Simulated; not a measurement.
# HgMo: one candidate structure, part 3 of 3

Where does HgMo go from the start given, CoSn type (P6/mmm, No. 191)?

DFT PBE, scalar-relativistic, plane waves, PAW.

### 4 The relaxation

File input.yaml:

```yaml
crystal:
  lattice:
    - [5.6662491765, 0.0, 0.0]
    - [-2.8331245882, 4.907115731, 0.0]
    - [0.0, 0.0, 4.6255673806]
  atoms:
    - { symbol: Hg, position: [0.5, 0.0, 0.0] }
    - { symbol: Hg, position: [0.5, 0.5, 0.0] }
    - { symbol: Hg, position: [0.0, 0.5, 0.0] }
    - { symbol: Mo, position: [0.0, 0.0, 0.0] }
    - { symbol: Mo, position: [0.3333333333, 0.6666666667, 0.5] }
    - { symbol: Mo, position: [0.6666666667, 0.3333333333, 0.5] }
basis:
  ecutwfc: 420
kpoints:
  mp_grid: { grid: [12, 12, 8] }
hamiltonian:
  xc: pbe
scf:
  occupations: { method: gaussian, width: 0.1 }
output:
  forces: true
  stress: true
  eigenvalues: true
relax:
  adjacent_minimum: "off"
  f_tol: 0.01
  max_steps: 80
  cell: { stress_tol: 0.05 }
```

Started as:

```
$ dft run input.yaml --threads 1 --pin off --max-ram 2560MiB --backend cpu --events-out ev --progress --plain --runs-dir out
```

The log of the run:

```text
Warning: RAYON_NUM_THREADS=1 ignored (pool sized by the plan → 1); use --threads N
Engine: dft, x86_64-unknown-linux-gnu
Pseudopotentials: kind: paw
Pseudopotential: Hg, paw, valence charge 20, recommended cutoff 420 eV (normal), Hg.paw
Pseudopotential: Mo, paw, valence charge 14, recommended cutoff 420 eV (normal), Mo.paw
Functional definition: PBE
  parameter kappa = 0.804
  parameter beta = 0.06672455060314922
  exchange = pbe_x(kappa = kappa, mu = beta*pi^2/3)
  correlation = pbe_c(beta = beta)
Crystal: 6 atoms, lattice volume = 128.614 Å³
Basis set: ecut = 420 eV, 2547 PW (Γ), exchange–correlation on 80×80×64 points (8 copies of the dense FFT grid, shifted against one another)
Bands: 62, of which v1, the nominal top of the filled ones, is band 51 counted from 1 (50 counted from 0)
Symmetry: 24 space group operations
Space group: P6/mmm (ITA 191), of the structure as read, at distance tolerance 5.0e-5 Å
k-points: 95 of 1152
Non-local potential: Hg, projectors of the file, l = 0: 3, l = 1: 2, l = 2: 2, l = 3: 1
Non-local potential: Mo, projectors of the file, l = 0: 3, l = 1: 2, l = 2: 2, l = 3: 1
PAW form: soft (Blöchl's): semilocal exchange-correlation on the pseudo side does not see the compensation charge
PAW one-centre angular grid: Hg, 590 points (default); XC on 64 Gauss nodes
PAW one-centre angular grid: Mo, 590 points (default); XC on 64 Gauss nodes
Initial density: superposition of atomic densities (neutral atoms: chi_scale 0, normalization atom), corrected by the library's trained network
Initial wavefunctions: pseudopotential atomic-orbital guess
Functional: x = pbe(κ = 0.804, μ = 0.2195149727645171), c = pbe(β = 0.06672455060314922)
SCF iter   1: F=—  HF=-56299.304150 eV  |F-HF|=—  |Δ(HF+E_count)|=         —  Δρ=8.18e-3  dr2=1.23e-1  ethr=1.77e-3  ⟨swp⟩=5.9  Hψ=19525  notcnv=0  defer=2
preconditioner: auto → LDOS  [metal: Δε(μ)=0.003 eV  Ē_g=7.307 eV  σ=0.100 eV  W_gap=0.01  n_scr=44 (ndim 8)  ℏωp=24.1 eV  f_vac=0.016  D(μ)=5.38/eV (n_scr^D=46)  β→1.0]
SCF iter   2: F=—  HF=-56299.287569 eV  |F-HF|=—  |Δ(HF+E_count)|=   1.66e-2  Δρ=3.45e-3  dr2=2.03e-2  ethr=1.20e-4  ⟨swp⟩=2.0  Hψ=10080  notcnv=0  defer=208
SCF iter   3: F=—  HF=-56299.284386 eV  |F-HF|=—  |Δ(HF+E_count)|=   3.18e-3  Δρ=8.54e-4  dr2=1.18e-3  ethr=1.99e-5  ⟨swp⟩=2.0  Hψ=8208  notcnv=0  defer=208
SCF iter   4: F=—  HF=-56299.284271 eV  |F-HF|=—  |Δ(HF+E_count)|=   1.15e-4  Δρ=3.02e-4  dr2=1.04e-4  ethr=1.16e-6  ⟨swp⟩=2.0  Hψ=8237  notcnv=0  defer=208
SCF iter   5: F=—  HF=-56299.284262 eV  |F-HF|=—  |Δ(HF+E_count)|=   9.07e-6  Δρ=9.13e-5  dr2=2.12e-5  ethr=1.02e-7  ⟨swp⟩=2.0  Hψ=9394  notcnv=0  defer=208
SCF iter   6: F=—  HF=-56299.284270 eV  |F-HF|=—  |Δ(HF+E_count)|=   8.47e-6  Δρ=2.49e-5  dr2=9.81e-7  ethr=2.07e-8  ⟨swp⟩=2.0  Hψ=6278  notcnv=0  defer=208
SCF iter   7: F=—  HF=-56299.284271 eV  |F-HF|=—  |Δ(HF+E_count)|=   1.93e-7  Δρ=1.06e-5  dr2=2.44e-7  ethr=9.80e-11  ⟨swp⟩=9.5  Hψ=23083  notcnv=0
SCF iter   8: F=-56299.284271 eV  HF=-56299.284271 eV  |F-HF|=6.33e-10  |Δ(HF+E_count)|=   2.54e-8  Δρ=1.48e-6  dr2=2.07e-9  ethr=9.80e-11  ⟨swp⟩=4.1  Hψ=18395  notcnv=0
SCF 1 converged in 8 iterations: F = -56299.284271 eV  dr2 = 2.07e-9
relax step   1: F+E_penalty+E_count = -56299.28427057 eV  Δ(F+E_penalty+E_count) = +0.000e0 eV  max|allowed force component| = 3.903e-18 eV/Å  Δτ_max = 0.0000 Å  P = -0.028 GPa  Ω = 128.614 Å³  (8 SCF iters, dr2 threshold 1.00e-7 eV, accepted)
Crystal: 6 atoms, lattice volume = 128.528 Å³
Initial density: handed on by an earlier stage of this run
Initial wavefunctions: those handed on with the density
iter 1 solved again at ethr=1.55e-6 eV; its pass at ethr=3.10e-3 eV (dr2=1.58e-3 eV) is discarded
SCF iter   1: F=—  HF=-56299.284391 eV  |F-HF|=—  |Δ(HF+E_count)|=         —  Δρ=6.07e-4  dr2=1.59e-3  ethr=1.55e-6  ⟨swp⟩=3.0  Hψ=22676  notcnv=0
preconditioner: auto → LDOS  [metal: Δε(μ)=0.003 eV  Ē_g=7.211 eV  σ=0.100 eV  W_gap=0.02  n_scr=44 (ndim 8)  ℏωp=24.1 eV  f_vac=0.011  D(μ)=5.82/eV (n_scr^D=46)  β→1.0]
SCF iter   2: F=—  HF=-56299.284331 eV  |F-HF|=—  |Δ(HF+E_count)|=   5.99e-5  Δρ=2.91e-4  dr2=2.15e-4  ethr=1.55e-6  ⟨swp⟩=1.1  Hψ=5900  notcnv=0
SCF iter   3: F=—  HF=-56299.284309 eV  |F-HF|=—  |Δ(HF+E_count)|=   2.24e-5  Δρ=9.63e-5  dr2=1.95e-5  ethr=2.11e-7  ⟨swp⟩=2.0  Hψ=9593  notcnv=0
SCF iter   4: F=—  HF=-56299.284312 eV  |F-HF|=—  |Δ(HF+E_count)|=   2.75e-6  Δρ=1.50e-5  dr2=5.14e-7  ethr=1.91e-8  ⟨swp⟩=1.4  Hψ=5930  notcnv=0
SCF iter   5: F=-56299.284312 eV  HF=-56299.284312 eV  |F-HF|=6.87e-9  |Δ(HF+E_count)|=   2.05e-8  Δρ=3.41e-6  dr2=1.71e-8  ethr=4.42e-11  ⟨swp⟩=5.0  Hψ=19218  notcnv=0
SCF 2 converged in 5 iterations: F = -56299.284312 eV  dr2 = 1.71e-8
relax step   2: F+E_penalty+E_count = -56299.28431156 eV  Δ(F+E_penalty+E_count) = -4.099e-5 eV  max|allowed force component| = 3.084e-18 eV/Å  Δτ_max = 0.0000 Å  P = +0.064 GPa  Ω = 128.528 Å³  energy of the carried Pulay correction = +2.296e-5 eV  (5 SCF iters, dr2 threshold 4.51e-8 eV, accepted)
Crystal: 6 atoms, lattice volume = 128.597 Å³
iter 1 solved again at ethr=3.05e-7 eV; its pass at ethr=3.10e-3 eV (dr2=3.11e-4 eV) is discarded
SCF iter   1: F=—  HF=-56299.284385 eV  |F-HF|=—  |Δ(HF+E_count)|=         —  Δρ=2.70e-4  dr2=3.10e-4  ethr=3.05e-7  ⟨swp⟩=3.0  Hψ=22679  notcnv=0
preconditioner: auto → LDOS  [metal: Δε(μ)=0.007 eV  Ē_g=7.208 eV  σ=0.100 eV  W_gap=0.04  n_scr=44 (ndim 8)  ℏωp=24.1 eV  f_vac=0.011  D(μ)=5.80/eV (n_scr^D=46)  β→1.0]
SCF iter   2: F=—  HF=-56299.284388 eV  |F-HF|=—  |Δ(HF+E_count)|=   2.65e-6  Δρ=1.36e-4  dr2=4.60e-5  ethr=3.04e-7  ⟨swp⟩=1.2  Hψ=5912  notcnv=0
SCF iter   3: F=—  HF=-56299.284376 eV  |F-HF|=—  |Δ(HF+E_count)|=   1.17e-5  Δρ=4.26e-5  dr2=3.65e-6  ethr=4.51e-8  ⟨swp⟩=2.0  Hψ=9449  notcnv=0
SCF iter   4: F=—  HF=-56299.284379 eV  |F-HF|=—  |Δ(HF+E_count)|=   3.43e-6  Δρ=6.23e-6  dr2=7.92e-8  ethr=3.58e-9  ⟨swp⟩=1.5  Hψ=5937  notcnv=0
SCF iter   5: F=-56299.284379 eV  HF=-56299.284379 eV  |F-HF|=6.77e-10  |Δ(HF+E_count)|=   3.25e-9  Δρ=1.52e-6  dr2=2.58e-9  ethr=4.35e-11  ⟨swp⟩=4.0  Hψ=17987  notcnv=0
SCF 3 converged in 5 iterations: F = -56299.284379 eV  dr2 = 2.58e-9
relax step   3: F+E_penalty+E_count = -56299.28437922 eV  Δ(F+E_penalty+E_count) = -6.765e-5 eV  max|allowed force component| = 3.662e-18 eV/Å  Δτ_max = 0.0000 Å  P = -0.008 GPa  Ω = 128.597 Å³  energy of the carried Pulay correction = +4.183e-6 eV  (5 SCF iters, dr2 threshold 4.43e-8 eV, accepted)
Initial wavefunctions: pseudopotential atomic-orbital guess (no wavefunctions were taken with the density)
iter 1 solved again at ethr=8.00e-8 eV; its pass at ethr=3.10e-3 eV (dr2=8.16e-5 eV) is discarded
SCF iter   1: F=—  HF=-56299.284259 eV  |F-HF|=—  |Δ(HF+E_count)|=         —  Δρ=9.97e-5  dr2=2.66e-7  ethr=8.00e-8  ⟨swp⟩=4.0  Hψ=35787  notcnv=0
preconditioner: auto → LDOS  [metal: Δε(μ)=0.006 eV  Ē_g=7.208 eV  σ=0.100 eV  W_gap=0.03  n_scr=44 (ndim 8)  ℏωp=24.1 eV  f_vac=0.011  D(μ)=5.80/eV (n_scr^D=46)  β→1.0]
SCF iter   2: F=—  HF=-56299.284372 eV  |F-HF|=—  |Δ(HF+E_count)|=   1.13e-4  Δρ=7.15e-7  dr2=4.11e-10  ethr=2.60e-10  ⟨swp⟩=2.0  Hψ=8294  notcnv=0
SCF iter   3: F=—  HF=-56299.284372 eV  |F-HF|=—  |Δ(HF+E_count)|=  5.89e-10  Δρ=3.25e-7  dr2=1.65e-10  ethr=1.00e-12  ⟨swp⟩=6.6  Hψ=25412  notcnv=0
SCF iter   4: F=-56299.284372 eV  HF=-56299.284372 eV  |F-HF|=7.28e-12  |Δ(HF+E_count)|=  1.46e-11  Δρ=9.74e-8  dr2=1.19e-11  ethr=1.00e-12  ⟨swp⟩=3.0  Hψ=19706  notcnv=0
SCF 4 converged in 4 iterations: F = -56299.284372 eV  dr2 = 1.19e-11
relax step   4: F+E_penalty+E_count = -56299.28437185 eV  Δ(F+E_penalty+E_count) = +7.370e-6 eV  max|allowed force component| = 3.084e-18 eV/Å  Δτ_max = 0.0000 Å  P = -0.008 GPa  Ω = 128.597 Å³  stress off target by 9.06e-3 GPa  SCF on the basis re-selected at this cell (its energy is not comparable with the rows above)  (4 SCF iters)
basis re-selected at this cell: Δ(F+E_penalty+E_count) = +7.370e-6 eV, ΔP = +0.000 GPa vs the last step (what re-selecting the basis moved, of the pressure what is left beyond the Pulay correction that the steps carried, after the strain that the cell walked since its last selection, with what the two solves' SCF thresholds leave and, on support functions, any second-order correction that the steps lacked; it is no measure of the basis error at this ecutwfc). This SCF's stress stands 9.06e-3 GPa from its target on what of the cell is left free (relax.cell.stress_tol is 5.00e-2 GPa) and its largest allowed force component is 3.08e-18 eV/Å (relax.f_tol is 1.00e-2 eV/Å): within both
SCF converged after 4 iterations
Free energy (F): -56299.284372 eV
Harris-Foulkes:  -56299.284372 eV  (|F-HF|=7.28e-12)
Internal energy: -56299.255354 eV  (E = F + TS)
E sigma→0 (E₀):  -56299.269863 eV
Entropy (-TS):   -0.029018 eV (-4.836 meV/atom)
Fermi energy:    15.527798 eV
--- Per-component energies (eV) ---
  E_band       = -1542.050928
  E_kinetic    = 3125.760440
  E_local      = -12193.150566  (includes V_loc(G=0)·N_el)
  E_nonlocal   = 641.975963
  E_hartree    = 5049.347923
  E_xc         = -1207.825212
  E_vxc        = -1468.999248  (∫ρ·V_xc dr)
  E_paw        = -39431.818257  (= ΣΔE_a)
  E_vpaw       = -1746.336301  (= ΣTr[D̂ρ^β])
  E_aug_tail   = 0.002876  (compensation charges beyond the density's cutoff)
  E_ewald      = -12283.548521
  E_smearing   = -0.029018  (= −TS)
  E_closure    = 0.000000  (closes the sum)
  Σ components = -56299.284372   (vs F -56299.284372, Δ=0.00e0)
--- Forces (eV/Å), atoms counted from 1 ---
  atom   1  Hg     0.00000000     0.00000000     0.00000000
  atom   2  Hg    -0.00000000     0.00000000     0.00000000
  atom   3  Hg     0.00000000    -0.00000000     0.00000000
  atom   4  Mo     0.00000000     0.00000000     0.00000000
  atom   5  Mo    -0.00000000     0.00000000     0.00000000
  atom   6  Mo     0.00000000    -0.00000000     0.00000000
  max |Σ_I F_I| component: 1.16e-18 eV/Å
--- Stress (GPa, compression-positive) ---
       -0.006984      -0.000000       0.000000
       -0.000000      -0.006984       0.000000
        0.000000       0.000000      -0.009055
  P = ⅓ Tr σ = -0.0077 GPa (-0.077 kbar)
--- Band table (eV; the first three rows and the last of 95) ---
  k-point 0: bands = ["-99.8971", "-99.8919", "-99.8919", "-48.4385", "-48.3617", "-48.3617", "-48.3155", "-48.3025", "-48.3025", "-48.2919", "-48.2919", "-48.2856", "-45.6543", "-45.6343", "-45.6156", "-19.7615", "-19.7159", "-19.7141", "-19.7141", "-19.7031", "-19.7002", "-19.7002", "-19.6017", "-19.6017", "5.2607", "6.6141", "6.6141", "6.8831", "7.0947", "7.5394", "7.5394", "7.6295", "8.2591", "8.2591", "8.6225", "8.6225", "8.7329", "8.7329", "8.8299", "10.0054", "12.0461", "13.4535", "13.4535", "13.8243", "13.8776", "13.8776", "14.0013", "14.0013", "15.5374", "15.5374", "15.6607", "15.6873", "15.7238", "15.7238", "16.5242", "16.5242", "17.3056", "17.3056", "18.3229", "18.3229", "18.4892", "20.0230"]
  k-point 1: bands = ["-99.8971", "-99.8919", "-99.8919", "-48.4384", "-48.3617", "-48.3617", "-48.3158", "-48.3025", "-48.3025", "-48.2919", "-48.2919", "-48.2856", "-45.6542", "-45.6339", "-45.6158", "-19.7616", "-19.7181", "-19.7136", "-19.7136", "-19.7021", "-19.7001", "-19.7001", "-19.6020", "-19.6020", "5.3169", "6.6109", "6.6109", "6.8898", "7.0043", "7.5575", "7.5575", "7.7261", "8.2349", "8.2349", "8.6237", "8.6237", "8.7338", "8.7338", "8.8273", "10.0054", "12.3015", "13.3087", "13.3087", "13.6575", "14.0436", "14.0436", "14.0831", "14.0831", "15.2162", "15.4647", "15.4647", "15.7035", "15.7764", "15.7764", "16.2761", "16.2761", "17.5460", "17.5460", "18.3328", "18.3461", "18.3461", "20.1231"]
  k-point 2: bands = ["-99.8971", "-99.8919", "-99.8919", "-48.4380", "-48.3617", "-48.3617", "-48.3166", "-48.3026", "-48.3026", "-48.2919", "-48.2919", "-48.2856", "-45.6542", "-45.6328", "-45.6164", "-19.7616", "-19.7236", "-19.7123", "-19.7123", "-19.6999", "-19.6997", "-19.6997", "-19.6028", "-19.6028", "5.4515", "6.6019", "6.6019", "6.8069", "6.9043", "7.5984", "7.5984", "8.0151", "8.1784", "8.1784", "8.6289", "8.6289", "8.7434", "8.7434", "8.8211", "10.0055", "12.9694", "12.9811", "13.1411", "13.1411", "14.1228", "14.1228", "14.3454", "14.3454", "14.6342", "15.1935", "15.1935", "15.7689", "15.9782", "15.9782", "16.1054", "16.1054", "17.8017", "17.8017", "17.8503", "18.4301", "18.4301", "20.2073"]
  k-point 94: bands = ["-99.8945", "-99.8945", "-99.8919", "-48.3834", "-48.3834", "-48.3339", "-48.3210", "-48.3101", "-48.3101", "-48.3052", "-48.3052", "-48.3026", "-45.6524", "-45.6242", "-45.6242", "-19.7644", "-19.7200", "-19.7200", "-19.7184", "-19.6990", "-19.6990", "-19.6574", "-19.6574", "-19.5929", "7.1312", "7.1312", "7.1639", "7.3333", "7.3333", "7.7929", "7.7929", "7.8716", "8.0575", "8.2568", "8.2568", "8.3493", "8.3493", "8.5588", "8.6381", "9.5889", "9.5889", "10.6573", "13.1063", "13.1063", "14.0546", "14.4493", "14.4493", "15.0585", "15.0585", "15.5609", "15.6458", "15.6458", "15.6588", "15.8600", "16.0497", "16.0497", "16.7856", "16.9144", "17.1474", "17.1474", "19.8012", "21.6391"]
--- Relaxed structure (3 steps of the walk, 3 accepted, 1 SCFs on fresh bases) ---
  F+E_penalty+E_count = -56299.28437185 eV   max|allowed force component| = 3.084e-18 eV/Å   (the final SCF, on the basis selected at the relaxed cell)
  cell:  # Å, volume = 128.5974 Å³
    - [5.663008008683751, -2.8851230015428465e-11, 0.0]
    - [-2.83150400431689, 4.904308797369281, 0.0]
    - [0.0, 0.0, 4.630279203101449]
  atoms:
    - { symbol: Hg, position: [0.5, 0.0, 0.0] }
    - { symbol: Hg, position: [0.5, 0.5000000000000001, 0.0] }
    - { symbol: Hg, position: [0.0, 0.5000000000000001, 0.0] }
    - { symbol: Mo, position: [1.9196187097127966e-35, -6.336867846135173e-36, 0.0] }
    - { symbol: Mo, position: [0.3333333333333333, 0.6666666666666669, 0.5] }
    - { symbol: Mo, position: [0.6666666666666669, 0.33333333333333337, 0.5] }
```

Wall time 71 s (1 thread of Intel Xeon 6975P-C (Granite Rapids), shared host); peak memory 0.8 GiB.

Step by step:

| step | E - E(step 1) (eV/cell) | largest force component (eV/Å) | pressure (GPa) | volume (Å³) |
| --- | --- | --- | --- | --- |
| 1 | 0.0000 | 0.0000 | -0.03 | 128.61 |
| 2 | 0.0000 | 0.0000 | 0.06 | 128.53 |
| 3 | -0.0001 | 0.0000 | -0.01 | 128.60 |
| 4 | -0.0001 | 0.0000 | -0.01 | 128.60 |

Step 1 is the start. Step 4 repeats the geometry before it on a plane-wave basis chosen anew for that cell, so its energy need not be comparable with the rows above.

|  | before | after | change |
| --- | --- | --- | --- |
| a (Å) | 5.666 | 5.663 | -0.1 % |
| b (Å) | 5.666 | 5.663 | -0.1 % |
| c (Å) | 4.626 | 4.630 | +0.1 % |
| volume (Å³/atom) | 21.44 | 21.43 | 0.0 % |
| shortest distance (Å) | 2.833 | 2.832 | 0.0 % |
| space group (0.01 Å) | P6/mmm | P6/mmm | same |

Forces and stress were held to the start's 24 operations: a distortion of lower symmetry was not tested.

### 5 Results

What follows sums up all 3 parts. Changes of volume or cell count from the first structure of part 1.

Formation energies count from the elements, computed with the same settings in runs not shown here.

```
                          quantity                                                                       value
                              cell  a = 5.663 Å, b = 5.663 Å, c = 4.630 Å, α = 90.00°, β = 90.00°, γ = 120.00°
                       space group                                                            P6/mmm (No. 191)
                            volume                                                               21.43 Å³/atom
                   gap on the mesh                                                                none (metal)
formation energy from the elements                                                              +1.521 eV/atom
```

In words: The space group stayed P6/mmm, and from the first guess the volume went from 18.99 to 21.43 Å³/atom. The formation energy of +1.52 eV/atom is positive, so the elements lie lower than this structure; another structure of the compound can lie lower. The runs treat Hg without spin-orbit coupling.
